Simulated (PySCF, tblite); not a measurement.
# C4H5BrFO radical: geometry, infrared bands and EPR parameters

Aim: predict the infrared bands and EPR parameters of C4H5BrFO radical (`C[C@H]([O])/C=C(/F)Br`).

The runs use tblite 0.8.0 and PySCF 2.14.0, with density-fitted response routines of our own; the level of theory stands in each step. All values are computed, except where a source is named. Atoms count from 0, in the outputs and in this text.

## 1. The starting structure

12 atoms, charge 0, multiplicity 2; geometry from: force field or distance geometry start.

Bonds of the start (Å): C0–C1 1.49, C1–O2 1.38, C1–C3 1.50, C3–C4 1.32, C4–F5 1.35, C4–Br6 1.93, C0–H7 1.12, C0–H8 1.11, C0–H9 1.12, C1–H10 1.12, C3–H11 1.10.

## 2. Optimising the geometry with GFN2-xTB

The job: settings as JSON, then the geometry in Å.

```
{"job": {"kind": "relax", "xc": "GFN2-xTB", "basis": "xTB"}, "charge": 0, "multiplicity": 2}
C     -1.275700     0.218500    -0.647100
C     -0.541400     0.104100     0.640900
O     -0.265200     1.347800     1.158300
C      0.691600    -0.740900     0.508000
C      1.743700    -0.188100    -0.063600
F      2.896000    -0.861700    -0.245000
Br     1.709500     1.627000    -0.725900
H     -1.489300    -0.806800    -1.043000
H     -0.699900     0.803700    -1.399200
H     -2.251100     0.726200    -0.449600
H     -1.209900    -0.458000     1.348800
H      0.692900    -1.772500     0.891300
```

Command:

```
$ OMP_NUM_THREADS=1 python probes_run.py task.json out
```

The driver reads the jobs from task.json and runs them one after another.

**Question.** This job is followed by: GFN2-xTB harmonic vibrations, gas phase; UKS B3LYP, def2-TZVP-core on Br, pcH-1 on C F H O, non-relativistic, mean-field spin-orbit, GIAO. What will the session give for the following? strongest single infrared mode (GFN2-xTB); zero-point energy (GFN2-xTB); g(iso) (B3LYP); ⟨S²⟩; largest a(iso) (averaged by class); potential on the surface of density 0.002 e/bohr³, 1st and 99th percentile.

The runs gave:

| quantity | value |
| --- | --- |
| strongest single infrared mode (GFN2-xTB) | 1105 cm⁻¹, 177 km/mol |
| zero-point energy (GFN2-xTB) | 50.4 kcal/mol |
| g(iso) (B3LYP) | 2.00991 |
| ⟨S²⟩ | 0.755 (exact 0.75) |
| largest a(iso) (averaged by class) | 79Br on Br6, 216.3 MHz |
| potential on the surface of density 0.002 e/bohr³, 1st and 99th percentile | -1.38 V and 1.34 V |

In words: Relaxing lowered the energy by 0.439 eV in 73 steps; the close pair that moved most is C0–C1, from 1.487 to 1.541 Å. The frame itself reshapes: O2···Br6 goes from 2.74 to 2.31 Å. No mode is imaginary among the 30: a minimum at this level. The strongest single mode, at 1105 cm⁻¹, has its largest shares on C4, F5 and H11 (the list is cut at 3 atoms). Unscaled tight-binding wavenumbers are off by several per cent, some by more. Its intensities can rank the bands wrongly. The largest share of the spin, 0.70 e, sits on O2. The isotropic g lies 7.6 ppt above the free-electron value. The hyperfine terms hold no scalar relativity, which the heavier nuclei need.

Wall-clock times with 12 atoms in the input: PySCF, 3 min, on one thread of Arm Neoverse V1. The times give a sense of scale. The hosts were shared, so the times are rough.
